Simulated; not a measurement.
I need energies of removing a hydrogen of C3H6FGa, SMILES C=C[CH2][GaH][F]. Use the program through its Python package. Settings (for the species named): r2scan0, 6-31G* basis, multiplicity 1.

```
atom    x (Å)    y (Å)    z (Å)
   C  -1.3414   0.4762  -0.3649
   C  -0.4035  -0.0641  -1.0540
   C   0.9461  -0.1182  -0.4979
  Ga   0.6571  -0.1943   1.7142
   F   1.4951   0.7983   1.9095
   H  -1.2175   0.9685   0.6036
   H  -2.3589   0.5707  -0.8013
   H  -0.5507  -0.4593  -2.0449
   H   1.6790   0.4679  -1.0909
   H   1.3144  -1.1751  -0.3976
   H  -0.1542  -1.3276   2.0448
```

Script `run_bde.py`:
```python
"""Cost of removing each kind of hydrogen from C3H6FGa, fragments frozen."""

import dft as az


def energy_of(molecule, charge=0, unpaired=0):
    calc = (
        molecule.calculation()
        .basis(gaussian="6-31G*")
        .functional("r2scan0")
        .accuracy("high")
    )
    if charge:
        calc = calc.charge(charge)
    if unpaired:
        calc = calc.spin("collinear", total=unpaired)
    report = calc.run().report
    if report["published_state_doubts"]:
        print("  doubts:", report["published_state_doubts"])
    return report["free_energy_ev"]

def without(molecule, index):
    rest = az.Crystal.molecule()
    for i, site in enumerate(molecule.cartesian_sites):
        if i != index:
            rest = rest.atom(site.symbol, site.position_ang)
    return rest

geometry = (
    az.Crystal.molecule()
    .atom("C", [-1.3414, 0.4762, -0.3649])
    .atom("C", [-0.4035, -0.0641, -1.054])
    .atom("C", [0.9461, -0.1182, -0.4979])
    .atom("Ga", [0.6571, -0.1943, 1.7142])
    .atom("F", [1.4951, 0.7983, 1.9095])
    .atom("H", [-1.2175, 0.9685, 0.6036])
    .atom("H", [-2.3589, 0.5707, -0.8013])
    .atom("H", [-0.5507, -0.4593, -2.0449])
    .atom("H", [1.679, 0.4679, -1.0909])
    .atom("H", [1.3144, -1.1751, -0.3976])
    .atom("H", [-0.1542, -1.3276, 2.0448])
)

whole = energy_of(geometry, 0)
hydrogen = energy_of(az.Crystal.molecule().atom("H", (0, 0, 0)), 0, 1)
print(f"E(molecule) = {whole:.5f} eV, E(H) = {hydrogen:.5f} eV")
for index in [6, 7, 9]:
    radical = energy_of(without(geometry, index), 0, 1)
    print(f"H{index}: homolysis {23.060548 * (radical + hydrogen - whole):.1f} kcal/mol")
    anion = energy_of(without(geometry, index), -1)
    print(f"H{index}: loss of a proton {23.060548 * (anion - whole):.1f} kcal/mol")
```

Output of `python run_bde.py`:
```text
E(molecule) = -58283.46094 eV, E(H) = -13.55743 eV
H6: homolysis 111.8 kcal/mol
H6: loss of a proton 435.9 kcal/mol
H7: homolysis 102.6 kcal/mol
H7: loss of a proton 431.4 kcal/mol
H9: homolysis 89.4 kcal/mol
H9: loss of a proton 417.6 kcal/mol
```

Reading the output:
- The settings weren't tested for convergence.
- The geometry is a force-field or estimated start, not a minimum of this method, and the basis set is short of its limit. All parts are taken at fixed geometry, without zero-point energy.
- Anions want diffuse functions, which this basis lacks.
- Finished in 2.2 min on 1 thread of Intel(R) Xeon(R) 6975P-C (Granite Rapids), on a shared host, peak memory 0.87 GiB.

(Lines on the test bed's own set-up are left out of the output.)
